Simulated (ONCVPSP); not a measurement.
**Pseudopotential generation for astatine: ONCV, PBE**

Do these settings give a usable potential? It is generated, then checked for transferability, scattering, ghosts and hardness.

The numbers are computed with ONCVPSP 4.0.1.1 (patched build) (PBE, scalar-relativistic, spin-unpolarised reference atom).

## Step 1: The atom and the settings

Typed settings, in words:

* element: astatine (At, Z = 85)
* type: optimised norm-conserving Vanderbilt (ONCV)
* frozen core: [Xe] 4f14
* valence charge: 17
* reference configuration: 5d10 6s2 6p5
* partial waves: 6s: rc 1.60 bohr, ncon 4, nbas 7, qcut 3.2 1/bohr, 2 projectors, debl 2.1 Ha; 6p: rc 1.80 bohr, ncon 4, nbas 8, qcut 4.3 1/bohr, 2 projectors, debl 2 Ha; 5d: rc 1.35 bohr, ncon 3, nbas 7, qcut 10.6 1/bohr, 2 projectors, debl 3.5 Ha
* local potential: polynomial inside 1.05 bohr (lpopt 4, dvloc0 0 Ha)
* core correction: not asked for

The outer shells as boxes (Hund's rule for the drawing; the calculation is spin-unpolarised):

```
[Xe] core
4f [↑↓][↑↓][↑↓][↑↓][↑↓][↑↓][↑↓]
5d [↑↓][↑↓][↑↓][↑↓][↑↓]
6s [↑↓]
6p [↑↓][↑↓][↑ ]
```

## Step 2: Generating the potential

Input file At.dat:

```
# ATOM AND REFERENCE CONFIGURATION
# atsym  z   nc   nv     iexc    psfile
  At 85.00   12    3        4      upf
#
#   n    l    f
    1    0    2.00
    2    0    2.00
    2    1    6.00
    3    0    2.00
    3    1    6.00
    3    2   10.00
    4    0    2.00
    4    1    6.00
    4    2   10.00
    4    3   14.00
    5    0    2.00
    5    1    6.00
    5    2   10.00
    6    0    2.00
    6    1    5.00
#
# PSEUDOPOTENTIAL AND OPTIMIZATION
# lmax
    2
#
#   l,   rc,      ep,       ncon, nbas, qcut
    0    1.60    0.00    4    7    3.20
    1    1.80    0.00    4    8    4.30
    2    1.35    0.00    3    7   10.60
#
# LOCAL POTENTIAL
# lloc, lpopt,  rc(5),   dvloc0
    4    4    1.05    0.00
#
# VANDERBILT-KLEINMAN-BYLANDER PROJECTORs
# l, nproj, debl
    0    2    2.10
    1    2    2.00
    2    2    3.50
#
# MODEL CORE CHARGE
# icmod, fcfact, rcfact
    0    0.00    0.00
#
# LOG DERIVATIVE ANALYSIS
# epsh1, epsh2, depsh
   -3.00    5.00    0.02
#
# OUTPUT GRID
# rlmax, drl
    6.00    0.01
#
# TEST CONFIGURATIONS
# ncnf
    4
# nvcnf
#   n    l    f
    3
    5    2   10.00
    6    0    2.00
    6    1    4.00
#
    3
    5    2   10.00
    6    0    2.00
    6    1    3.00
#
    3
    5    2   10.00
    6    0    2.00
    6    1    2.00
#
    3
    5    2   10.00
    6    0    1.00
    6    1    5.00
#
```

Command:

```bash
oncvpsp.x < At.dat > At.out
```

The output, At.out (without the consistency checks and plot data):

```text
ONCVPSP  (Optimized Norm-Conservinng Vanderbilt PSeudopotential)
scalar-relativistic version 4.0.1.1, modified

#   n    l    f        energy (Ha)
    1    0    2.00    -3.5259078E+03
    2    0    2.00    -6.3919968E+02
    2    1    6.00    -5.4342919E+02
    3    0    2.00    -1.5595694E+02
    3    1    6.00    -1.2879705E+02
    3    2   10.00    -1.0241923E+02
    4    0    2.00    -3.6733021E+01
    4    1    6.00    -2.7841904E+01
    4    2   10.00    -1.7958940E+01
    4    3   14.00    -7.1474261E+00
    5    0    2.00    -6.8546712E+00
    5    1    6.00    -4.2933708E+00
    5    2   10.00    -1.4561450E+00
    6    0    2.00    -7.1198927E-01
    6    1    5.00    -2.4501323E-01

Reference configufation results
  iterations    24
  all-electron total energy (Ha)   -2.28679255D+04

Begin loop to  construct optimized pseudo wave functions
and semi-local pseudopoentials for all angular momenta

   Wellstate for l =  0  n =  7
     eigenvalue =   1.3880
     asymptotic potential =   1.8880
     half-point radius =  2.7156

Calculating optimized projector #   1

 for l=   0

    Fraction of norm inside rc  0.299191
    Optimizing pswf for qcut=   3.19 a_B^-1,  ecut=   5.09 Ha
    Residual kinetic energy error=  2.07D-02 Ha

    Energy error per electron        Cutoff
         Ha          eV             Ha
         0.01000     0.27211        6.04
         0.00100     0.02721       21.93
         0.00010     0.00272       42.81
         0.00001     0.00027       66.50

Calculating optimized projector #   2

 for l=   0

    Fraction of norm inside rc  0.162172
    Optimizing pswf for qcut=   3.19 a_B^-1,  ecut=   5.09 Ha
    Residual kinetic energy error=  1.16D-01 Ha

    Energy error per electron        Cutoff
         Ha          eV             Ha
         0.01000     0.27211       30.01
         0.00100     0.02721       62.68
         0.00010     0.00272       72.37
         0.00001     0.00027       97.05

   Wellstate for l =  1  n =  8
     eigenvalue =   1.7550
     asymptotic potential =   2.2550
     half-point radius =  4.5552

Calculating optimized projector #   1

 for l=   1

    Fraction of norm inside rc  0.179099
    Optimizing pswf for qcut=   4.29 a_B^-1,  ecut=   9.22 Ha
    Residual kinetic energy error=  9.33D-04 Ha

    Energy error per electron        Cutoff
         Ha          eV             Ha
         0.01000     0.27211        4.00
         0.00100     0.02721        8.25
         0.00010     0.00272       59.09
         0.00001     0.00027       78.20

Calculating optimized projector #   2

 for l=   1

    Fraction of norm inside rc  0.099052
    Optimizing pswf for qcut=   4.29 a_B^-1,  ecut=   9.22 Ha
    Residual kinetic energy error=  2.25D-02 Ha

    Energy error per electron        Cutoff
         Ha          eV             Ha
         0.01000     0.27211       11.02
         0.00100     0.02721       17.94
         0.00010     0.00272       76.62
         0.00001     0.00027       89.45

   Wellstate for l =  2  n =  7
     eigenvalue =   2.0439
     asymptotic potential =   2.5439
     half-point radius =  3.4588

Calculating optimized projector #   1

 for l=   2

    Fraction of norm inside rc  0.750573
    Optimizing pswf for qcut=  10.61 a_B^-1,  ecut=  56.26 Ha
    Residual kinetic energy error=  3.29D-07 Ha

    Energy error per electron        Cutoff
         Ha          eV             Ha
         0.01000     0.27211       24.83
         0.00100     0.02721       30.39
         0.00010     0.00272       35.12
         0.00001     0.00027       38.86

Calculating optimized projector #   2

 for l=   2

    Fraction of norm inside rc  0.055786
    Optimizing pswf for qcut=  10.61 a_B^-1,  ecut=  56.26 Ha
    Residual kinetic energy error=  3.36D-07 Ha

    Energy error per electron        Cutoff
         Ha          eV             Ha
         0.01000     0.27211       22.00
         0.00100     0.02721       28.33
         0.00010     0.00272       33.25
         0.00001     0.00027       37.88

Construct Vanderbilt / Kleinmman-Bylander projectors

B matrix Hermiticity error, ll=   0
   1   2    2.8518E-04

  Orthonormal projector coefficients  2.1108E+01  3.9146E+00

B matrix Hermiticity error, ll=   1
   1   2   -1.3626E-04

  Orthonormal projector coefficients  2.3919E+01  4.9189E+00

B matrix Hermiticity error, ll=   2
   1   2   -6.2364E-04

  Orthonormal projector coefficients  4.4082E+00  1.0536E+00

Pseudoatom total energy  -95.235982

Diagnostic tests using Vanderbilt-Kleinman-Bylander pseudopotentials
  1 or more projectors used as specified by nproj input data

   l    rcore       rmatch      e in        delta e   norm test  slope test

   0   1.6014993   1.6501243  -0.7119893  -0.0000020   1.0001001   1.0000339
   0   1.6014993   1.6501243   1.3880107   0.0000158   1.0003273   1.0003273

   1   1.8050380   1.8598429  -0.2450132   0.0000035   1.0000550   1.0000413
run_diag: lschvkbbe ERROR   2   2   1  60  1.75498677E+00  1.52948809E+00
   1   1.8050380   1.8598429   1.7549868  -0.2254987   0.0745335   0.0966813

   2   1.3545133   1.3956393  -1.4561450  -0.0000040   1.0002135   1.0002503
   2   1.3545133   1.3956393   2.0438550   0.0000941   1.0005974   1.0005974

 Testing for bound ghosts
   n   l    E NL Schr. Eq   E Basis Diag.   E Cutoff

       0                       -2.731804     72.55  WARNING - GHOST(-)
   1   0       -0.711991       -0.708184     72.55

       1                       -2.769263     92.02  WARNING - GHOST(-)
   2   1       -0.245010       -0.230635     92.02

   3   2       -1.456149       -1.455944    141.04

 Testing for highly-localized positive-energy ghosts
       l    <radius>/rc     E Basis Diag.   E Cutoff

       1        0.319647       21.277586     92.02  WARNING - GHOST(+)

Test configuration 0

   n   l     f        eae           eps        diff
   1   0  2.0000-3525.90782463
   2   0  2.0000 -639.19967715
   2   1  6.0000 -543.42919393
   3   0  2.0000 -155.95694327
   3   1  6.0000 -128.79705106
   3   2 10.0000 -102.41922973
   4   0  2.0000  -36.73302083
   4   1  6.0000  -27.84190442
   4   2 10.0000  -17.95893962
   4   3 14.0000   -7.14742611
   5   0  2.0000   -6.85467115
   5   1  6.0000   -4.29337083
   5   2 10.0000   -1.45614503   -1.45614907   -4.04D-06
   6   0  2.0000   -0.71198927   -0.71199127   -2.00D-06
   6   1  5.0000   -0.24501323   -0.24500976    3.47D-06

    Total energies and differences
      AE_ref= -2.28679255D+04  AE_tst= -2.28679255D+04  dif=  0.00D+00
      PS_ref= -9.52359824D+01  PS_tst= -9.52359824D+01  dif=  1.42D-14
      PSP excitation error= -1.42D-14

Test configuration 1

   n   l     f        eae           eps        diff
   1   0  2.0000-3526.24160314
   2   0  2.0000 -639.53243997
   2   1  6.0000 -543.76203801
   3   0  2.0000 -156.28927507
   3   1  6.0000 -129.12938795
   3   2 10.0000 -102.75155250
   4   0  2.0000  -37.06503413
   4   1  6.0000  -28.17387823
   4   2 10.0000  -18.29086013
   4   3 14.0000   -7.47928681
   5   0  2.0000   -7.18556104
   5   1  6.0000   -4.62401793
   5   2 10.0000   -1.78542572   -1.78445963    9.66D-04
   6   0  2.0000   -1.02410214   -1.02408652    1.56D-05
   6   1  4.0000   -0.53167626   -0.53171188   -3.56D-05

    Total energies and differences
      AE_ref= -2.28679255D+04  AE_tst= -2.28675402D+04  dif=  3.85D-01
      PS_ref= -9.52359824D+01  PS_tst= -9.48504746D+01  dif=  3.86D-01
      PSP excitation error= -2.04D-04

Test configuration 2

   n   l     f        eae           eps        diff
   1   0  2.0000-3526.62044434
   2   0  2.0000 -639.90940114
   2   1  6.0000 -544.13914219
   3   0  2.0000 -156.66541261
   3   1  6.0000 -129.50553268
   3   2 10.0000 -103.12767897
   4   0  2.0000  -37.44053112
   4   1  6.0000  -28.54929243
   4   2 10.0000  -18.66616850
   4   3 14.0000   -7.85447894
   5   0  2.0000   -7.55881277
   5   1  6.0000   -4.99670700
   5   2 10.0000   -2.15545768   -2.15270983    2.75D-03
   6   0  2.0000   -1.36852971   -1.36842095    1.09D-04
   6   1  3.0000   -0.84792183   -0.84797103   -4.92D-05

    Total energies and differences
      AE_ref= -2.28679255D+04  AE_tst= -2.28668529D+04  dif=  1.07D+00
      PS_ref= -9.52359824D+01  PS_tst= -9.41627641D+01  dif=  1.07D+00
      PSP excitation error= -6.00D-04

Test configuration 3

   n   l     f        eae           eps        diff
   1   0  2.0000-3527.03698057
   2   0  2.0000 -640.32310188
   2   1  6.0000 -544.55305339
   3   0  2.0000 -157.07784334
   3   1  6.0000 -129.91797240
   3   2 10.0000 -103.54009837
   4   0  2.0000  -37.85194815
   4   1  6.0000  -28.96057619
   4   2 10.0000  -19.07728653
   4   3 14.0000   -8.26541695
   5   0  2.0000   -7.96669666
   5   1  6.0000   -5.40363414
   5   2 10.0000   -2.55825680   -2.55270629    5.55D-03
   6   0  2.0000   -1.73768693   -1.73726022    4.27D-04
   6   1  2.0000   -1.18711468   -1.18701168    1.03D-04

    Total energies and differences
      AE_ref= -2.28679255D+04  AE_tst= -2.28658376D+04  dif=  2.09D+00
      PS_ref= -9.52359824D+01  PS_tst= -9.31469618D+01  dif=  2.09D+00
      PSP excitation error= -1.12D-03

Test configuration 4

   n   l     f        eae           eps        diff
   1   0  2.0000-3526.30764128
   2   0  2.0000 -639.59733014
   2   1  6.0000 -543.82676187
   3   0  2.0000 -156.35473269
   3   1  6.0000 -129.19481951
   3   2 10.0000 -102.81691528
   4   0  2.0000  -37.13056634
   4   1  6.0000  -28.23931803
   4   2 10.0000  -18.35618891
   4   3 14.0000   -7.54458069
   5   0  2.0000   -7.24980943
   5   1  6.0000   -4.68734096
   5   2 10.0000   -1.84412809   -1.84548325   -1.36D-03
   6   0  1.0000   -1.06079535   -1.06109869   -3.03D-04
   6   1  5.0000   -0.55802765   -0.55799365    3.40D-05

    Total energies and differences
      AE_ref= -2.28679255D+04  AE_tst= -2.28670427D+04  dif=  8.83D-01
      PS_ref= -9.52359824D+01  PS_tst= -9.43526957D+01  dif=  8.83D-01
      PSP excitation error= -4.28D-04
```

Run time: 4 s. Hardware: 1 thread of Neoverse-V2, shared host.

Partial waves on a coarse radial grid (AE all-electron, PS pseudo):

| r (bohr) | 6p AE | 6p PS |
| --- | --- | --- |
| 0.090 | -0.0986 | 0.0009 |
| 0.180 | -0.0288 | 0.0041 |
| 0.270 | 0.1967 | 0.0109 |
| 0.360 | 0.1672 | 0.0224 |
| 0.450 | -0.0117 | 0.0383 |
| 0.540 | -0.1914 | 0.0580 |
| 0.630 | -0.3028 | 0.0809 |
| 0.720 | -0.3335 | 0.1078 |
| 0.810 | -0.2972 | 0.1402 |
| 0.900 | -0.2152 | 0.1790 |
| 0.990 | -0.1072 | 0.2238 |
| 1.080 | 0.0111 | 0.2719 |
| 1.170 | 0.1289 | 0.3205 |
| 1.260 | 0.2394 | 0.3680 |
| 1.350 | 0.3386 | 0.4148 |
| 1.440 | 0.4249 | 0.4625 |
| 1.530 | 0.4976 | 0.5117 |
| 1.620 | 0.5573 | 0.5605 |
| 1.710 | 0.6048 | 0.6050 |
| 1.800 | 0.6412 | 0.6411 |
| 1.890 | 0.6676 | 0.6676 |
| 1.980 | 0.6854 | 0.6853 |
| 2.070 | 0.6956 | 0.6955 |
| 2.160 | 0.6993 | 0.6993 |
| 2.250 | 0.6976 | 0.6975 |
| 2.340 | 0.6912 | 0.6912 |

## Step 3: Transferability, from the output's test configurations

Excitation and ionisation energies from 5d10 6s2 6p5, with the error of the potential.

```csv
valence configuration,charge,ΔE all-electron (eV),error AE − PS (meV)
5d10 6s2 6p4,+1,10.485,-5.6
5d10 6s2 6p3,+2,29.187,-16
5d10 6s2 6p2,+3,56.815,-30
5d10 6s1 6p5,+1,24.024,-12
```

## Step 4: Logarithmic derivatives

Taken from the files of the generation run. The phase is arctan(r·R′/R) of the radial function R, unwrapped, with energies in Ha. A pole is an energy at which the radial function vanishes at the test radius. The pseudo phase is shifted by a multiple of π to meet the all-electron one at the reference energy. Levels narrower than the energy grid can be missing from the poles. The last column is the largest difference on the grid between −0.5 and +0.5 Ha.

| channel | radius (bohr) | reference (Ha) | poles AE | poles PS | window around the reference with phases within 0.05 rad (Ha) | largest difference near zero (rad) |
| --- | --- | --- | --- | --- | --- | --- |
| s | 1.62 | -0.71 | 3.72 | -2.73, 3.68 | above -2.4 | 0.000 |
| p | 1.83 | -0.25 | 3.63 | -2.72, 3.68 | above -2.3 | 0.001 |
| d | 1.37 | -1.46 | 0.40 | 0.40 | the whole range | 0.000 |

Phases (rad) along the scan:

| E (Ha) | p AE | p PS | d AE | d PS |
| --- | --- | --- | --- | --- |
| -2.98 | 1.283 | 4.081 | 0.328 | 0.328 |
| -2.54 | 1.231 | 1.346 | -0.243 | -0.243 |
| -2.10 | 1.163 | 1.197 | -0.779 | -0.779 |
| -1.66 | 1.065 | 1.080 | -1.103 | -1.103 |
| -1.22 | 0.904 | 0.911 | -1.286 | -1.286 |
| -0.78 | 0.602 | 0.605 | -1.400 | -1.400 |
| -0.34 | 0.036 | 0.036 | -1.478 | -1.478 |
| 0.10 | -0.619 | -0.619 | -1.537 | -1.537 |
| 0.54 | -1.013 | -1.013 | -1.585 | -1.585 |
| 0.98 | -1.217 | -1.216 | -1.626 | -1.626 |
| 1.42 | -1.334 | -1.334 | -1.664 | -1.664 |
| 1.86 | -1.410 | -1.410 | -1.701 | -1.701 |
| 2.30 | -1.464 | -1.464 | -1.740 | -1.740 |
| 2.74 | -1.506 | -1.505 | -1.782 | -1.782 |
| 3.18 | -1.540 | -1.539 | -1.830 | -1.831 |
| 3.62 | -1.570 | -1.567 | -1.890 | -1.890 |
| 4.06 | -1.597 | -1.593 | -1.968 | -1.969 |
| 4.50 | -1.625 | -1.618 | -2.077 | -2.078 |
| 4.94 | -1.653 | -1.642 | -2.241 | -2.244 |

## Step 5: Convergence and ghost test

From the same output: the cutoffs (Ha) at which the residual kinetic energy of the hardest occupied pseudo-wave falls to 1 and 0.1 mHa per electron are 30 Ha and 59 Ha.

The program's own ghost test: GHOST(-) flagged for s at -74.3 eV, p at -75.4 eV; GHOST(+) flagged for p at 579.0 eV.

Cutoff (Ha) at which the first wave of each channel reaches a given error (Ha per electron):

| error | s | p | d |
| --- | --- | --- | --- |
| 1.0e-02 | 6.0 | 4.0 | 24.8 |
| 3.2e-03 | 12.5 | 5.8 | 27.7 |
| 1.0e-03 | 21.9 | 8.3 | 30.4 |
| 3.2e-04 | 28.7 | 47.8 | 32.9 |
| 1.0e-04 | 42.8 | 59.1 | 35.1 |
| 3.2e-05 | 49.6 | 64.5 | 37.1 |
| 1.0e-05 | 66.5 | 78.2 | 38.9 |

## Step 6: Summary of results

| quantity | value |
| --- | --- |
| cutoffs for 1 and 0.1 mHa per electron, occupied waves | 30 Ha and 59 Ha |
| bound ghosts | s at -74.34 eV, p at -75.36 eV |
| GHOST(+) flags | p at 579 eV |
| largest test error (AE − PS) | -30 meV, for 5d10 6s2 6p2 |
| largest phase difference near zero energy, channels read | 0.001 rad |

A bound ghost (s, p) makes it unfit for use: electrons can fall into a state that the atom doesn't have. By total energies transferability is fair: the largest error is 30 meV on 56.8 eV, for 5d10 6s2 6p2. That test lies far up in energy; among those under 40 eV, nearer to bonding, the largest error is 16 meV. It counts as of middling hardness, with 30 Ha needed at the looser tolerance. At the looser tolerance the 5d wave is the slowest; 6s needs 22 Ha. Near zero energy the phases of the channels with partial waves agree within 0.001 rad. The pseudo curves have poles with no partner nearby in the atom's: s at -2.73 Ha, p at -2.72 Ha. The program also flags highly localised states, GHOST(+) (p). These are tests on the free atom; a crystal test is still owed.
